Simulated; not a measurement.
# KHf3O: from a guess to a relaxed structure, part 2 of 3

Where does this trial cell of KHf3O go when cell and atoms are let free?

DFT PBE, scalar-relativistic, plane waves, PAW. Earlier steps stand in the parts before.

### Step 3. A loose first relaxation

Input file input.yaml:

```yaml
crystal:
  lattice:
    - [4.85851581, 0.0, 0.0]
    - [0.0, 4.85851581, 0.0]
    - [0.0, 0.0, 4.27072939]
  atoms:
    - { symbol: K, position: [0.5, 0.5, 0.5] }
    - { symbol: Hf, position: [0.0, 0.5, 0.0] }
    - { symbol: Hf, position: [0.5, 0.0, 0.0] }
    - { symbol: Hf, position: [0.0, 0.0, 0.0] }
    - { symbol: O, position: [0.5, 0.5, 0.0] }
basis:
  ecutwfc: 420
kpoints:
  mp_grid: { grid: [4, 4, 4] }
hamiltonian:
  xc: pbe
scf:
  occupations: { method: gaussian, width: 0.1 }
  lower_state_search: "off"
output:
  forces: true
  stress: true
  eigenvalues: true
relax:
  adjacent_minimum: "off"
  f_tol: 0.04
  max_steps: 70
  cell: { stress_tol: 0.4 }
```

The run is started by

```console
$ dft run input.yaml --threads 1 --pin off --max-ram 2560MiB --backend cpu --events-out ev --progress --plain --runs-dir out
```

The log of the run:

```text
Warning: RAYON_NUM_THREADS=1 ignored (pool sized by the plan → 1); use --threads N
Engine: dft, aarch64-unknown-linux-gnu
Pseudopotentials: kind: paw
Pseudopotential: K, paw, valence charge 9, recommended cutoff 420 eV (normal), K.paw
Pseudopotential: Hf, paw, valence charge 26, recommended cutoff 420 eV (normal), Hf.paw
Pseudopotential: O, paw, valence charge 6, recommended cutoff 420 eV (normal), O.paw
Functional definition: PBE
  parameter kappa = 0.804
  parameter beta = 0.06672455060314922
  exchange = pbe_x(kappa = kappa, mu = beta*pi^2/3)
  correlation = pbe_c(beta = beta)
Crystal: 5 atoms, lattice volume = 100.811 Å³
Basis set: ecut = 420 eV, 1963 PW (Γ), exchange–correlation on 72×72×60 points (8 copies of the dense FFT grid, shifted against one another)
Bands: 56, of which v1, the nominal top of the filled ones, is band 47 counted from 1 (46 counted from 0)
Symmetry: 16 space group operations
Space group: P4/mmm (ITA 123), of the structure as read, at distance tolerance 4.7e-5 Å
k-points: 18 of 64
Non-local potential: K, projectors of the file, l = 0: 3, l = 1: 2, l = 2: 2
Non-local potential: Hf, projectors of the file, l = 0: 3, l = 1: 2, l = 2: 2, l = 3: 3
Non-local potential: O, projectors of the file, l = 0: 2, l = 1: 2, l = 2: 1
PAW form: soft (Blöchl's): semilocal exchange-correlation on the pseudo side does not see the compensation charge
PAW one-centre angular grid: K, 110 points (default); XC on 64 Gauss nodes
PAW one-centre angular grid: Hf, 590 points (default); XC on 64 Gauss nodes
PAW one-centre angular grid: O, 110 points (default); XC on 64 Gauss nodes
Initial density: superposition of atomic densities (neutral atoms: chi_scale 0, normalization atom), corrected by the library's trained network
Initial wavefunctions: pseudopotential atomic-orbital guess
Functional: x = pbe(κ = 0.804, μ = 0.2195149727645171), c = pbe(β = 0.06672455060314922)
SCF iter   1: F=—  HF=-49262.104464 eV  |F-HF|=—  |Δ(HF+E_count)|=         —  Δρ=1.08e-2  dr2=2.65e-1  ethr=1.77e-3  ⟨swp⟩=5.5  Hψ=3272  notcnv=0
preconditioner: auto → Resta (q_TF=auto, 2.692 Å⁻¹)  ε∞=5.1  [insulator: Δε(μ)=0.227 eV  Ē_g=16.950 eV  σ=0.100 eV  W_gap=0.81  n_scr=30 (ndim 8)  ℏωp=34.5 eV  f_vac=0.000  D(μ)=0.94/eV (n_scr^D=4)  ε∞_Penn≈5.1]
SCF iter   2: F=—  HF=-49262.053896 eV  |F-HF|=—  |Δ(HF+E_count)|=   5.06e-2  Δρ=5.84e-3  dr2=7.79e-2  ethr=2.85e-4  ⟨swp⟩=1.4  Hψ=1185  notcnv=0  defer=9
SCF iter   3: F=—  HF=-49262.034997 eV  |F-HF|=—  |Δ(HF+E_count)|=   1.89e-2  Δρ=1.25e-3  dr2=4.20e-3  ethr=8.38e-5  ⟨swp⟩=2.0  Hψ=1508  notcnv=0  defer=9
SCF iter   4: F=—  HF=-49262.032828 eV  |F-HF|=—  |Δ(HF+E_count)|=   2.17e-3  Δρ=1.04e-3  dr2=1.88e-3  ethr=4.51e-6  ⟨swp⟩=2.1  Hψ=1810  notcnv=0  defer=10
SCF iter   5: F=—  HF=-49262.032186 eV  |F-HF|=—  |Δ(HF+E_count)|=   6.41e-4  Δρ=3.12e-4  dr2=1.95e-4  ethr=2.02e-6  ⟨swp⟩=2.9  Hψ=1777  notcnv=0  defer=10
SCF iter   6: F=—  HF=-49262.032120 eV  |F-HF|=—  |Δ(HF+E_count)|=   6.68e-5  Δρ=9.68e-5  dr2=1.43e-5  ethr=2.09e-7  ⟨swp⟩=2.0  Hψ=1804  notcnv=0  defer=12
SCF iter   7: F=—  HF=-49262.031966 eV  |F-HF|=—  |Δ(HF+E_count)|=   1.54e-4  Δρ=4.70e-5  dr2=1.67e-6  ethr=1.54e-8  ⟨swp⟩=3.0  Hψ=1881  notcnv=0  defer=44
SCF iter   8: F=—  HF=-49262.031963 eV  |F-HF|=—  |Δ(HF+E_count)|=   3.29e-6  Δρ=1.29e-5  dr2=1.08e-7  ethr=1.79e-9  ⟨swp⟩=2.8  Hψ=1864  notcnv=0  defer=44
SCF iter   9: F=-49262.031963 eV  HF=-49262.031963 eV  |F-HF|=9.82e-10  |Δ(HF+E_count)|=   8.15e-8  Δρ=3.33e-6  dr2=9.24e-9  ethr=1.08e-10  ⟨swp⟩=9.6  Hψ=4499  notcnv=0
SCF 1 converged in 9 iterations: F = -49262.031963 eV  dr2 = 9.24e-9
relax step   1: F+E_penalty+E_count = -49262.03196287 eV  Δ(F+E_penalty+E_count) = +0.000e0 eV  max|allowed force component| = 4.071e-29 eV/Å  Δτ_max = 0.0000 Å  P = +21.605 GPa  Ω = 100.811 Å³  (9 SCF iters, dr2 threshold 1.00e-7 eV, accepted)
Crystal: 5 atoms, lattice volume = 114.673 Å³
Basis set: ecut = 420 eV, 2235 PW (Γ), exchange–correlation on 72×72×60 points (8 copies of the dense FFT grid, shifted against one another)
Initial density: handed on by an earlier stage of this run
Initial wavefunctions: those handed on with the density
iter 1 solved again at ethr=9.91e-4 eV; its pass at ethr=3.10e-3 eV (dr2=9.22e-1 eV) is discarded
SCF iter   1: F=—  HF=-49263.418247 eV  |F-HF|=—  |Δ(HF+E_count)|=         —  Δρ=1.60e-2  dr2=9.22e-1  ethr=9.91e-4  ⟨swp⟩=1.0  Hψ=5389  notcnv=0
preconditioner: auto → Resta (q_TF=auto, 2.635 Å⁻¹)  ε∞=4.7  [insulator: Δε(μ)=0.154 eV  Ē_g=16.773 eV  σ=0.100 eV  W_gap=0.61  n_scr=30 (ndim 8)  ℏωp=32.3 eV  f_vac=0.004  D(μ)=2.26/eV (n_scr^D=18)  ε∞_Penn≈4.7]
SCF iter   2: F=—  HF=-49263.259961 eV  |F-HF|=—  |Δ(HF+E_count)|=   1.58e-1  Δρ=7.89e-3  dr2=2.36e-1  ethr=9.91e-4  ⟨swp⟩=2.0  Hψ=1317  notcnv=0  defer=1
SCF iter   3: F=—  HF=-49263.207389 eV  |F-HF|=—  |Δ(HF+E_count)|=   5.26e-2  Δρ=1.88e-3  dr2=6.52e-3  ethr=2.54e-4  ⟨swp⟩=2.0  Hψ=1532  notcnv=0  defer=31
SCF iter   4: F=—  HF=-49263.203709 eV  |F-HF|=—  |Δ(HF+E_count)|=   3.68e-3  Δρ=1.37e-3  dr2=3.62e-3  ethr=7.01e-6  ⟨swp⟩=3.0  Hψ=1923  notcnv=0  defer=32
SCF iter   5: F=—  HF=-49263.202750 eV  |F-HF|=—  |Δ(HF+E_count)|=   9.59e-4  Δρ=5.57e-4  dr2=6.25e-4  ethr=3.89e-6  ⟨swp⟩=3.0  Hψ=1792  notcnv=0  defer=32
SCF iter   6: F=—  HF=-49263.202513 eV  |F-HF|=—  |Δ(HF+E_count)|=   2.37e-4  Δρ=1.72e-4  dr2=7.09e-5  ethr=6.72e-7  ⟨swp⟩=2.0  Hψ=1750  notcnv=0  defer=32
SCF iter   7: F=—  HF=-49263.202574 eV  |F-HF|=—  |Δ(HF+E_count)|=   6.09e-5  Δρ=7.31e-5  dr2=8.61e-6  ethr=7.63e-8  ⟨swp⟩=2.0  Hψ=1788  notcnv=0  defer=32
SCF iter   8: F=—  HF=-49263.202570 eV  |F-HF|=—  |Δ(HF+E_count)|=   3.74e-6  Δρ=1.80e-5  dr2=5.38e-7  ethr=9.25e-9  ⟨swp⟩=2.0  Hψ=1786  notcnv=0  defer=32
SCF iter   9: F=-49263.202571 eV  HF=-49263.202571 eV  |F-HF|=1.21e-8  |Δ(HF+E_count)|=   1.94e-7  Δρ=5.66e-6  dr2=3.59e-8  ethr=5.38e-10  ⟨swp⟩=10.1  Hψ=4705  notcnv=0
SCF 2 converged in 9 iterations: F = -49263.202571 eV  dr2 = 3.59e-8
relax step   2: F+E_penalty+E_count = -49263.20257060 eV  Δ(F+E_penalty+E_count) = -1.171e0 eV  max|allowed force component| = 4.639e-29 eV/Å  Δτ_max = 0.0000 Å  P = +6.948 GPa  Ω = 114.673 Å³  energy of the carried Pulay correction = -1.273e-2 eV  (9 SCF iters, dr2 threshold 5.00e-7 eV, accepted)
Crystal: 5 atoms, lattice volume = 123.620 Å³
Basis set: ecut = 420 eV, 2423 PW (Γ), exchange–correlation on 72×72×60 points (8 copies of the dense FFT grid, shifted against one another)
iter 1 solved again at ethr=1.43e-4 eV; its pass at ethr=3.10e-3 eV (dr2=1.33e-1 eV) is discarded
SCF iter   1: F=—  HF=-49263.528563 eV  |F-HF|=—  |Δ(HF+E_count)|=         —  Δρ=6.29e-3  dr2=1.32e-1  ethr=1.43e-4  ⟨swp⟩=2.0  Hψ=4927  notcnv=0
preconditioner: auto → LDOS  [metal: Δε(μ)=0.129 eV  Ē_g=11.924 eV  σ=0.100 eV  W_gap=0.48  n_scr=30 (ndim 8)  ℏωp=27.3 eV  f_vac=0.012  D(μ)=2.20/eV (n_scr^D=10)  β→1.0]
SCF iter   2: F=—  HF=-49263.509864 eV  |F-HF|=—  |Δ(HF+E_count)|=   1.87e-2  Δρ=5.58e-3  dr2=5.17e-2  ethr=1.42e-4  ⟨swp⟩=2.1  Hψ=1336  notcnv=0
preconditioner: auto → Kerker (q_TF=auto, 2.602 Å⁻¹)  [metal: Δε(μ)=0.074 eV  Ē_g=11.917 eV  σ=0.100 eV  W_gap=0.39  n_scr=30 (ndim 8)  ℏωp=27.3 eV  f_vac=0.010  D(μ)=2.02/eV (n_scr^D=6)  β→0.5]
SCF iter   3: F=—  HF=-49263.501280 eV  |F-HF|=—  |Δ(HF+E_count)|=   8.58e-3  Δρ=1.60e-3  dr2=3.85e-3  ethr=5.56e-5  ⟨swp⟩=2.0  Hψ=1765  notcnv=0  defer=6
SCF iter   4: F=—  HF=-49263.500923 eV  |F-HF|=—  |Δ(HF+E_count)|=   3.57e-4  Δρ=6.20e-4  dr2=6.93e-4  ethr=4.14e-6  ⟨swp⟩=2.0  Hψ=1637  notcnv=0  defer=6
SCF iter   5: F=—  HF=-49263.501074 eV  |F-HF|=—  |Δ(HF+E_count)|=   1.51e-4  Δρ=2.04e-4  dr2=1.30e-4  ethr=7.45e-7  ⟨swp⟩=2.0  Hψ=1601  notcnv=0  defer=6
SCF iter   6: F=—  HF=-49263.501401 eV  |F-HF|=—  |Δ(HF+E_count)|=   3.27e-4  Δρ=1.34e-4  dr2=4.18e-5  ethr=1.39e-7  ⟨swp⟩=2.0  Hψ=1763  notcnv=0  defer=6
SCF iter   7: F=—  HF=-49263.501397 eV  |F-HF|=—  |Δ(HF+E_count)|=   3.82e-6  Δρ=5.56e-5  dr2=4.99e-6  ethr=4.50e-8  ⟨swp⟩=2.0  Hψ=1713  notcnv=0  defer=6
SCF iter   8: F=—  HF=-49263.501396 eV  |F-HF|=—  |Δ(HF+E_count)|=   5.42e-7  Δρ=1.95e-5  dr2=5.23e-7  ethr=5.37e-9  ⟨swp⟩=2.0  Hψ=1797  notcnv=0  defer=6
SCF iter   9: F=-49263.501396 eV  HF=-49263.501396 eV  |F-HF|=3.00e-7  |Δ(HF+E_count)|=   1.22e-7  Δρ=7.38e-6  dr2=7.88e-8  ethr=5.38e-10  ⟨swp⟩=9.5  Hψ=4470  notcnv=0
SCF 3 converged in 9 iterations: F = -49263.501396 eV  dr2 = 7.88e-8
relax step   3: F+E_penalty+E_count = -49263.50139597 eV  Δ(F+E_penalty+E_count) = -2.988e-1 eV  max|allowed force component| = 9.624e-30 eV/Å  Δτ_max = 0.0000 Å  P = +1.749 GPa  Ω = 123.620 Å³  energy of the carried Pulay correction = -2.024e-2 eV  (9 SCF iters, dr2 threshold 5.00e-7 eV, accepted)
[... 11 lines left out ...]
relax step   4: F+E_penalty+E_count = -49263.57843817 eV  Δ(F+E_penalty+E_count) = -7.704e-2 eV  max|allowed force component| = 2.242e-28 eV/Å  Δτ_max = 0.0000 Å  P = +0.442 GPa  Ω = 128.809 Å³  energy of the carried Pulay correction = -2.447e-2 eV  (6 SCF iters, dr2 threshold 5.00e-7 eV, accepted)
[... 10 lines left out ...]
relax step   5: F+E_penalty+E_count = -49263.58053332 eV  Δ(F+E_penalty+E_count) = -2.095e-3 eV  max|allowed force component| = 8.583e-29 eV/Å  Δτ_max = 0.0000 Å  P = -0.040 GPa  Ω = 130.587 Å³  energy of the carried Pulay correction = -2.586e-2 eV  (5 SCF iters, dr2 threshold 5.00e-7 eV, accepted)
[... 12 lines left out ...]
relax step   6: F+E_penalty+E_count = -49263.69994282 eV  Δ(F+E_penalty+E_count) = -1.194e-1 eV  max|allowed force component| = 7.636e-29 eV/Å  Δτ_max = 0.0000 Å  P = +1.097 GPa  Ω = 130.587 Å³  stress off target by 1.93e0 GPa  SCF on the basis re-selected at this cell (its energy is not comparable with the rows above)  (7 SCF iters)
[... 12 lines left out ...]
relax step   7: F+E_penalty+E_count = -49263.73490840 eV  Δ(F+E_penalty+E_count) = -3.497e-2 eV  max|allowed force component| = 4.039e-29 eV/Å  Δτ_max = 0.0000 Å  P = +0.278 GPa  Ω = 135.582 Å³  energy of the carried Pulay correction = -4.330e-3 eV  (6 SCF iters, dr2 threshold 5.00e-7 eV, accepted)
[... 11 lines left out ...]
relax step   8: F+E_penalty+E_count = -49263.74241756 eV  Δ(F+E_penalty+E_count) = -7.509e-3 eV  max|allowed force component| = 2.808e-29 eV/Å  Δτ_max = 0.0000 Å  P = +0.017 GPa  Ω = 138.815 Å³  energy of the carried Pulay correction = -7.775e-3 eV  (6 SCF iters, dr2 threshold 5.00e-7 eV, accepted)
iter 1 solved again at ethr=1.06e-7 eV; its pass at ethr=3.10e-3 eV (dr2=9.83e-5 eV) is discarded
SCF iter   1: F=—  HF=-49263.752650 eV  |F-HF|=—  |Δ(HF+E_count)|=         —  Δρ=3.59e-4  dr2=3.27e-5  ethr=1.06e-7  ⟨swp⟩=3.3  Hψ=6121  notcnv=0
preconditioner: auto → LDOS  [insulator: Δε(μ)=0.099 eV  Ē_g=16.652 eV  σ=0.100 eV  W_gap=0.51  n_scr=32 (ndim 8)  ℏωp=29.4 eV  f_vac=0.146  D(μ)=2.43/eV (n_scr^D=18)  ε∞_Penn≈4.1  β→1.0]
SCF iter   2: F=—  HF=-49263.752587 eV  |F-HF|=—  |Δ(HF+E_count)|=   6.22e-5  Δρ=2.22e-4  dr2=5.67e-5  ethr=3.52e-8  ⟨swp⟩=2.7  Hψ=1858  notcnv=0
SCF iter   3: F=—  HF=-49263.752575 eV  |F-HF|=—  |Δ(HF+E_count)|=   1.27e-5  Δρ=3.32e-5  dr2=1.85e-6  ethr=3.52e-8  ⟨swp⟩=2.1  Hψ=1618  notcnv=0
SCF iter   4: F=—  HF=-49263.752581 eV  |F-HF|=—  |Δ(HF+E_count)|=   5.73e-6  Δρ=1.35e-5  dr2=2.09e-7  ethr=1.98e-9  ⟨swp⟩=2.0  Hψ=1844  notcnv=0
SCF iter   5: F=-49263.752580 eV  HF=-49263.752580 eV  |F-HF|=9.97e-10  |Δ(HF+E_count)|=   1.93e-7  Δρ=1.58e-6  dr2=2.73e-9  ethr=3.44e-12  ⟨swp⟩=4.5  Hψ=5282  notcnv=0
SCF 9 converged in 5 iterations: F = -49263.752580 eV  dr2 = 2.73e-9
relax step   9: F+E_penalty+E_count = -49263.75258036 eV  Δ(F+E_penalty+E_count) = -1.016e-2 eV  max|allowed force component| = 2.461e-29 eV/Å  Δτ_max = 0.0000 Å  P = +0.045 GPa  Ω = 138.815 Å³  stress off target by 3.29e-1 GPa  SCF on the basis re-selected at this cell (its energy is not comparable with the rows above)  (5 SCF iters)
basis re-selected at this cell: Δ(F+E_penalty+E_count) = -1.016e-2 eV, ΔP = +0.029 GPa vs the last step (what re-selecting the basis moved, of the pressure what is left beyond the Pulay correction that the steps carried, after the strain that the cell walked since its last selection, with what the two solves' SCF thresholds leave and, on support functions, any second-order correction that the steps lacked; it is no measure of the basis error at this ecutwfc). This SCF's stress stands 3.29e-1 GPa from its target on what of the cell is left free (relax.cell.stress_tol is 4.00e-1 GPa) and its largest allowed force component is 2.46e-29 eV/Å (relax.f_tol is 4.00e-2 eV/Å): within both
SCF converged after 5 iterations
Free energy (F): -49263.752580 eV
Harris-Foulkes:  -49263.752580 eV  (|F-HF|=9.97e-10)
Internal energy: -49263.740402 eV  (E = F + TS)
E sigma→0 (E₀):  -49263.746491 eV
Entropy (-TS):   -0.012179 eV (-2.436 meV/atom)
Fermi energy:    10.318041 eV
--- Per-component energies (eV) ---
  E_band       = -683.907186
  E_kinetic    = 1709.243962
  E_local      = -24293.910274  (includes V_loc(G=0)·N_el)
  E_nonlocal   = -3671.986919
  E_hartree    = 11214.552974
  E_xc         = -1108.379536
  E_vxc        = -1056.529062  (∫ρ·V_xc dr)
  E_paw        = -21723.350589  (= ΣΔE_a)
  E_vpaw       = 4200.169665  (= ΣTr[D̂ρ^β])
  E_aug_tail   = 0.002347  (compensation charges beyond the density's cutoff)
  E_ewald      = -11389.912366
  E_smearing   = -0.012179  (= −TS)
  E_closure    = -0.000000  (closes the sum)
  Σ components = -49263.752580   (vs F -49263.752580, Δ=0.00e0)
--- Forces (eV/Å), atoms counted from 1 ---
  atom   1  K      0.00000000     0.00000000     0.00000000
  atom   2  Hf     0.00000000     0.00000000     0.00000000
  atom   3  Hf    -0.00000000     0.00000000     0.00000000
  atom   4  Hf     0.00000000    -0.00000000     0.00000000
  atom   5  O      0.00000000     0.00000000     0.00000000
  max |Σ_I F_I| component: 5.05e-29 eV/Å
--- Stress (GPa, compression-positive) ---
       -0.096587       0.000000       0.000000
        0.000000      -0.096587       0.000000
        0.000000       0.000000       0.328518
  P = ⅓ Tr σ = 0.0451 GPa (0.451 kbar)
--- Band table (eV; the first three rows and the last of 18) ---
  k-point 0: bands = ["-52.1736", "-52.1486", "-50.6691", "-21.4646", "-21.4646", "-20.9383", "-20.8865", "-20.8757", "-20.8757", "-19.7070", "-19.4681", "-18.7208", "-18.7208", "-7.6391", "-3.3069", "-3.2739", "-3.2739", "-2.2147", "-2.2147", "-2.2119", "-2.2075", "-2.1289", "-2.1168", "-2.1138", "-2.1138", "-2.0990", "-2.0990", "-2.0902", "-2.0899", "-2.0826", "-2.0826", "-0.7110", "-0.6977", "-0.6977", "-0.6865", "-0.6744", "-0.6744", "-0.6729", "5.8586", "6.6077", "6.6077", "7.4231", "7.6102", "8.3865", "9.0279", "9.0718", "9.0718", "10.6507", "11.9864", "11.9864", "12.2553", "13.0453", "13.3586", "13.8742", "13.8742", "14.0318"]
  k-point 1: bands = ["-52.1736", "-52.1486", "-50.6690", "-21.4646", "-21.4646", "-20.9396", "-20.8868", "-20.8757", "-20.8757", "-19.7047", "-19.4684", "-18.7208", "-18.7208", "-7.6973", "-3.2738", "-3.2738", "-3.1645", "-2.2150", "-2.2150", "-2.2132", "-2.2076", "-2.1290", "-2.1168", "-2.1137", "-2.1137", "-2.0990", "-2.0990", "-2.0902", "-2.0902", "-2.0828", "-2.0828", "-0.7112", "-0.6976", "-0.6976", "-0.6865", "-0.6744", "-0.6744", "-0.6730", "6.0256", "6.5767", "6.5767", "7.0826", "7.6238", "8.4066", "9.0024", "9.0024", "9.2610", "11.0814", "11.7276", "12.0659", "12.0659", "12.3855", "13.6460", "14.0251", "14.1637", "14.1637"]
  k-point 2: bands = ["-52.1736", "-52.1486", "-50.6690", "-21.4646", "-21.4646", "-20.9409", "-20.8871", "-20.8757", "-20.8757", "-19.7025", "-19.4687", "-18.7207", "-18.7207", "-7.7531", "-3.2737", "-3.2737", "-3.0210", "-2.2153", "-2.2153", "-2.2149", "-2.2077", "-2.1290", "-2.1168", "-2.1137", "-2.1137", "-2.0989", "-2.0989", "-2.0905", "-2.0902", "-2.0829", "-2.0829", "-0.7113", "-0.6976", "-0.6976", "-0.6865", "-0.6744", "-0.6744", "-0.6730", "6.2415", "6.5465", "6.5465", "6.7303", "7.6376", "8.4245", "8.9360", "8.9360", "9.8225", "10.4475", "11.9219", "12.1533", "12.1533", "12.4344", "13.3581", "14.0708", "14.0989", "14.2730"]
  k-point 17: bands = ["-52.1523", "-52.1523", "-50.6922", "-20.9740", "-20.8976", "-20.8976", "-20.8344", "-20.7736", "-20.6988", "-19.7040", "-19.5973", "-19.5973", "-19.5090", "-7.5503", "-3.2869", "-3.2869", "-3.0203", "-2.2105", "-2.2105", "-2.2096", "-2.2042", "-2.1230", "-2.1230", "-2.1192", "-2.1074", "-2.1042", "-2.0985", "-2.0977", "-2.0908", "-2.0908", "-2.0808", "-0.7222", "-0.7222", "-0.7209", "-0.7013", "-0.6957", "-0.6957", "-0.6749", "5.2209", "5.2209", "6.4383", "9.4599", "10.0437", "10.2207", "10.2207", "10.6237", "10.6237", "10.9395", "11.6062", "11.7817", "11.7817", "12.4090", "12.6891", "13.0384", "13.0979", "13.6059"]
--- Relaxed structure (7 steps of the walk, 7 accepted, 2 SCFs on fresh bases) ---
  F+E_penalty+E_count = -49263.75258036 eV   max|allowed force component| = 2.461e-29 eV/Å   (the final SCF, on the basis selected at the relaxed cell)
  cell:  # Å, volume = 138.8147 Å³
    - [5.133468186074437, -6.534179119299931e-34, 0.0]
    - [-6.534179119299931e-34, 5.133468186074437, 0.0]
    - [0.0, 0.0, 5.2676105938598266]
  atoms:
    - { symbol: K, position: [0.5, 0.5, 0.5] }
    - { symbol: Hf, position: [-5.06962195711984e-35, 0.5, 0.0] }
    - { symbol: Hf, position: [0.5, -8.981004077976576e-37, 0.0] }
    - { symbol: Hf, position: [3.044250692638242e-35, -4.769222855201315e-36, 0.0] }
    - { symbol: O, position: [0.5, 0.5, 0.0] }
```

Run time: 69 s. Hardware: 1 thread of Arm Neoverse V2, shared host; peak memory 0.45 GiB.

Relaxation path:

| step | energy from step 1 (eV/cell) | largest force component (eV/Å) | pressure (GPa) | volume (Å³) |
| --- | --- | --- | --- | --- |
| 1 | 0.0000 | 0.0000 | 21.60 | 100.81 |
| 2 | -1.1706 | 0.0000 | 6.95 | 114.67 |
| 3 | -1.4694 | 0.0000 | 1.75 | 123.62 |
| 4 | -1.5465 | 0.0000 | 0.44 | 128.81 |
| 5 | -1.5486 | 0.0000 | -0.04 | 130.59 |
| 6 | -1.6680 | 0.0000 | 1.10 | 130.59 |
| 7 | -1.7029 | 0.0000 | 0.28 | 135.58 |
| 8 | -1.7105 | 0.0000 | 0.02 | 138.81 |
| 9 | -1.7206 | 0.0000 | 0.05 | 138.81 |

Step 1 is the start. Steps 6, 9 each repeat the geometry before them on a plane-wave basis chosen anew, so the energy can jump there without any move.

|  | before | after | change |
| --- | --- | --- | --- |
| a (Å) | 4.859 | 5.133 | +5.7 % |
| b (Å) | 4.859 | 5.133 | +5.7 % |
| c (Å) | 4.271 | 5.268 | +23.3 % |
| volume (Å³/atom) | 20.16 | 27.76 | +37.7 % |
| shortest distance (Å) | 2.135 | 2.567 | +20.2 % |
| space group (0.01 Å) | P4/mmm | P4/mmm | same |

Forces and stress were held to the start's 16 operations: a distortion of lower symmetry was not tested.

(Part 2 of 3 ends here.)
